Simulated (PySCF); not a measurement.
# MnN₆H₁₈ (+2): ligand-field states, part 3 of 3

PySCF 2.14.0. Atoms count from 0. The steps go on from the part before.

## 8. Ligand-field states: state-averaged CASSCF (bond length × 1.09)

The job: settings as JSON, then the geometry in Å.

```
{"job": {"kind": "lf", "basis": {"metal": "x2c-TZVPall", "ligand": "x2c-SVPall"}, "nevpt": true, "reuse": true}, "charge": 2, "metal": "Mn", "open_shell": "d5"}
Mn     0.000000     0.000000     0.000000
N      0.000000     0.000000     2.463400
H      0.942357     0.000000     2.853737
H     -0.471179     0.816105     2.853737
H     -0.471179    -0.816105     2.853737
N      0.000000     0.000000    -2.463400
H     -0.942357     0.000000    -2.853737
H      0.471179     0.816105    -2.853737
H      0.471179    -0.816105    -2.853737
N      2.463400     0.000000     0.000000
H      2.853737     0.942357     0.000000
H      2.853737    -0.471179     0.816105
H      2.853737    -0.471179    -0.816105
N     -2.463400     0.000000     0.000000
H     -2.853737    -0.942357     0.000000
H     -2.853737     0.471179     0.816105
H     -2.853737     0.471179    -0.816105
N      0.000000     2.463400     0.000000
H      0.000000     2.853737     0.942357
H      0.816105     2.853737    -0.471179
H     -0.816105     2.853737    -0.471179
N     -0.000000    -2.463400     0.000000
H     -0.000000    -2.853737    -0.942357
H      0.816105    -2.853737     0.471179
H     -0.816105    -2.853737     0.471179
```

Level: state-averaged CASSCF of the metal d shell, SC-NEVPT2 on the averaged canonical orbitals, state-interaction spin-orbit coupling.

Log:

```text
basis functions 222, electrons 83, active (5e, 5o)
start from the orbitals of the previous structure
stage 1: DIIS on the effective Fock matrix, level shift 0.30
cycle   1  E = -1493.4389890871  dE = -1.493e+03  max|g| = 1.373e+00
cycle   2  E = -1493.9195574297  dE = -4.806e-01  max|g| = 1.714e-01
cycle   3  E = -1493.9523235129  dE = -3.277e-02  max|g| = 7.459e-02
cycle   4  E = -1493.9563913408  dE = -4.068e-03  max|g| = 3.493e-02
cycle   5  E = -1493.9571186415  dE = -7.273e-04  max|g| = 2.124e-02
cycle   6  E = -1493.9570017231  dE =  1.169e-04  max|g| = 2.920e-02
cycle   7  E = -1493.9574073566  dE = -4.056e-04  max|g| = 2.230e-02
cycle   8  E = -1493.9576482637  dE = -2.409e-04  max|g| = 1.323e-02
cycle   9  E = -1493.9577916001  dE = -1.433e-04  max|g| = 7.443e-03
cycle  10  E = -1493.9578207829  dE = -2.918e-05  max|g| = 6.501e-03
cycle  11  E = -1493.9578257258  dE = -4.943e-06  max|g| = 6.551e-03
cycle  12  E = -1493.9578301277  dE = -4.402e-06  max|g| = 6.538e-03
cycle  13  E = -1493.9578365455  dE = -6.418e-06  max|g| = 5.680e-03
cycle  14  E = -1493.9578448372  dE = -8.292e-06  max|g| = 6.702e-03
cycle  15  E = -1493.9578509976  dE = -6.160e-06  max|g| = 5.908e-03
cycle  16  E = -1493.9578575909  dE = -6.593e-06  max|g| = 5.455e-03
cycle  17  E = -1493.9578631300  dE = -5.539e-06  max|g| = 3.760e-03
cycle  18  E = -1493.9578642396  dE = -1.110e-06  max|g| = 4.063e-03
cycle  19  E = -1493.9578647838  dE = -5.443e-07  max|g| = 3.543e-03
cycle  20  E = -1493.9578661789  dE = -1.395e-06  max|g| = 3.482e-03
cycle  21  E = -1493.9578670673  dE = -8.884e-07  max|g| = 3.537e-03
cycle  22  E = -1493.9578672689  dE = -2.015e-07  max|g| = 4.106e-03
cycle  23  E = -1493.9578673141  dE = -4.522e-08  max|g| = 3.617e-03
cycle  24  E = -1493.9578676126  dE = -2.985e-07  max|g| = 4.107e-03
cycle  25  E = -1493.9578704747  dE = -2.862e-06  max|g| = 3.698e-03
cycle  26  E = -1493.9578779665  dE = -7.492e-06  max|g| = 2.683e-03
stage 2: quasi-Newton rotations from the point of smallest gradient
cycle  28  E = -1493.9578850246  dE = -7.058e-06  max|g| = 8.086e-04
cycle  29  E = -1493.9578855264  dE = -5.018e-07  max|g| = 5.975e-04
cycle  30  E = -1493.9578856381  dE = -1.117e-07  max|g| = 2.575e-05
cycle  31  E = -1493.9578856391  dE = -1.061e-09  max|g| = 4.720e-06
converged average energy = -1493.9578856391

 mult deg   label        CASSCF/cm-1   NEVPT2/cm-1
   6   1   6Ag                 0.0           0.0
   4   2   4Eg             27325.4       23012.7
   4   1   4Ag             27339.7       23034.8
   4   2   4Eg             29885.3       26787.7
   4   1   4Ag             29889.2       26796.0
   4   2   4Eg             30595.4       27973.9
   4   1   4Ag             30614.9       27980.9
   4   3   4T2g            36979.5       31955.9
   2   2   2Eg             38476.0       32400.9
   2   1   2Ag             38499.5       32441.2
   4   2   4Eg             38208.1       33720.5
   4   1   4Ag             38374.1       35272.4
   4   2   4Eg             38382.3       35282.3
   2   1   2Ag             40872.9       36404.1
   2   2   2Eg             41204.8       36918.3
   2   1   2Ag             41215.4       36936.9
   2   1   2Ag             41921.9       37802.0
   2   2   2Eg             41929.5       37817.2
   2   2   2Eg             42751.7       39280.2
   2   1   2Ag             43564.4       40625.0
   2   2   2Eg             46485.9       41371.8
   2   1   2Ag             46492.9       41378.6
   2   2   2Eg             47641.1       41437.1
   2   1   2Ag             49336.4       42881.7
   2   2   2Eg             49348.6       42899.2
   4   2   4Eg             51542.7       45719.6
   4   1   4Ag             51559.5       45735.2
   2   2   2Eg             51509.0       45743.7
   2   1   2Ag             51509.7       45746.6
   4   1   4Ag             51919.5       45777.0
   2   1   2Ag             53051.6       47781.6
   2   2   2Eg             53054.2       47783.4
   2   1   2Ag             52417.1       48103.5
   2   2   2Eg             53827.9       48138.0
   4   3   4T2g            53320.1       48167.2
   2   1   2Ag             54812.5       48649.8
   2   2   2Eg             54901.5       50129.5
   2   1   2Ag             54907.5       50137.4
   2   2   2Eg             56295.8       50630.7
   2   1   2Ag             56300.8       50635.3
   2   2   2Eg             57132.4       52228.8
   2   1   2Ag             57225.1       52234.7
   2   2   2Eg             57232.6       52250.9
   2   2   2Eg             58641.4       52253.8
   2   1   2Ag             58647.5       52272.6
   2   1   2Ag             60467.9       53610.5
   2   2   2Eg             60370.0       54064.2
   2   1   2Ag             60373.6       54068.7
   2   1   2Ag             65330.5       56486.1
   2   1   2Ag             60744.6       56729.8
   2   2   2Eg             60761.7       56760.7
   2   2   2Eg             73421.4       64450.7
   2   1   2Ag             73951.7       65166.1
   2   2   2Eg             73955.3       65171.5
   2   2   2Eg             80233.5       70569.2
   2   3   2T1g            80942.2       71670.2
   2   3   2T2g            81514.9       72564.5
   2   1   2Ag             82065.0       73270.6
   2   1   2Ag             99034.9       85985.0
   2   2   2Eg             99037.0       85987.3

spin-orbit levels / cm-1
      0.00  x6  6Ag 1.00
  22975.61  x2  4Eg 0.91 4Ag 0.08
  22989.48  x2  4Eg 0.81 4Ag 0.19
  22991.41  x2  4Eg 0.62 4Ag 0.37
  23024.15  x2  4Eg 0.95 4Ag 0.05
  23039.46  x2  4Ag 0.81 4Eg 0.19
  23065.51  x2  4Eg 0.51 4Ag 0.49
  26698.09  x2  4Eg 0.69 4Ag 0.30
  26750.81  x2  4Eg 0.93 4Ag 0.07
  26755.03  x2  4Ag 0.55 4Eg 0.45
  26837.30  x2  4Eg 0.96 4Ag 0.03
  26842.34  x2  4Eg 0.55 4Ag 0.45
  26842.81  x2  4Ag 0.59 4Eg 0.40
  27968.29  x2  4Eg 0.81 4Ag 0.19
  27968.59  x2  4Eg 0.75 4Ag 0.25
  27968.68  x2  4Eg 0.92 4Ag 0.08
  27975.73  x2  4Eg 1.00
  27981.44  x2  4Ag 0.75 4Eg 0.25
  27981.81  x2  4Ag 0.73 4Eg 0.27
  31802.35  x2  4T2g 0.99
  31802.46  x2  4T2g 0.99
  31833.61  x2  4T2g 1.00
  31997.27  x2  4T2g 0.96 2Eg 0.03
  31999.11  x2  4T2g 0.96
  32086.94  x2  4T2g 0.52 2Eg 0.33 2Ag 0.15
  32207.40  x2  4T2g 0.47 2Eg 0.37 2Ag 0.15
  32562.33  x2  2Eg 0.96 4T2g 0.03
  32589.06  x2  2Ag 0.68 2Eg 0.28 4T2g 0.03
```

Wall time 29 s (1 thread of Intel Xeon Platinum 8488C, shared host); peak memory 0.59 GiB.

From this job:

```csv
quantity,value
spin-orbit constant ζ,311 cm⁻¹
```

Powder susceptibility:

```csv
T (K),χT (cm³ K/mol),μ(eff)
2,4.386,5.92
20,4.386,5.92
100,4.386,5.92
300,4.386,5.92
```

## 9. Ligand field across the series

From the NEVPT2 states (cm⁻¹; the spread is that of the fitted one-electron ligand-field levels):

```csv
step,setting,ground state,next state,orbital spread,Racah B,ζ,"μ(eff), 300 K"
2,as given,6Ag,4Eg at 17956,9734,910,308,5.92
3,bond length × 0.92,6Ag,2Eg at 8088,16270,928,304,5.92
4,bond length × 0.95,6Ag,4Eg at 13599,13449,916,306,5.92
5,bond length × 0.98,6Ag,4Eg at 16379,11067,912,308,5.92
6,bond length × 1.02,6Ag,4Eg at 19343,8551,910,309,5.92
7,bond length × 1.05,6Ag,4Eg at 21118,7035,912,310,5.92
8,bond length × 1.09,6Ag,4Eg at 23013,5425,915,311,5.92
```

## 10. Results

What follows sums up all 3 parts.

| quantity | value |
| --- | --- |
| spin-orbit constant ζ (step 2, state-averaged CASSCF) | 308 cm⁻¹ |
| ground multiplicity, μ(eff) at 300 K (step 2, 6 donors at 2.26 Å) | 6, 5.92 μB |
| ground multiplicity, μ(eff) at 300 K (step 3, 6 donors at 2.08 Å) | 6, 5.92 μB |
| ground multiplicity, μ(eff) at 300 K (step 4, 6 donors at 2.15 Å) | 6, 5.92 μB |
| ground multiplicity, μ(eff) at 300 K (step 5, 6 donors at 2.21 Å) | 6, 5.92 μB |
| ground multiplicity, μ(eff) at 300 K (step 6, 6 donors at 2.31 Å) | 6, 5.92 μB |
| ground multiplicity, μ(eff) at 300 K (step 7, 6 donors at 2.37 Å) | 6, 5.92 μB |
| ground multiplicity, μ(eff) at 300 K (step 8, 6 donors at 2.46 Å) | 6, 5.92 μB |

In words: In step 2, χT goes from 4.39 at 2 K to 4.39 cm³ K/mol at 300 K: nearly flat, so one level governs the whole range. The spread of the ligand-field levels runs from 5425 cm⁻¹ (bond length × 1.09) to 16270 cm⁻¹ (bond length × 0.92); μ(eff) at 300 K: 5.92 μB.
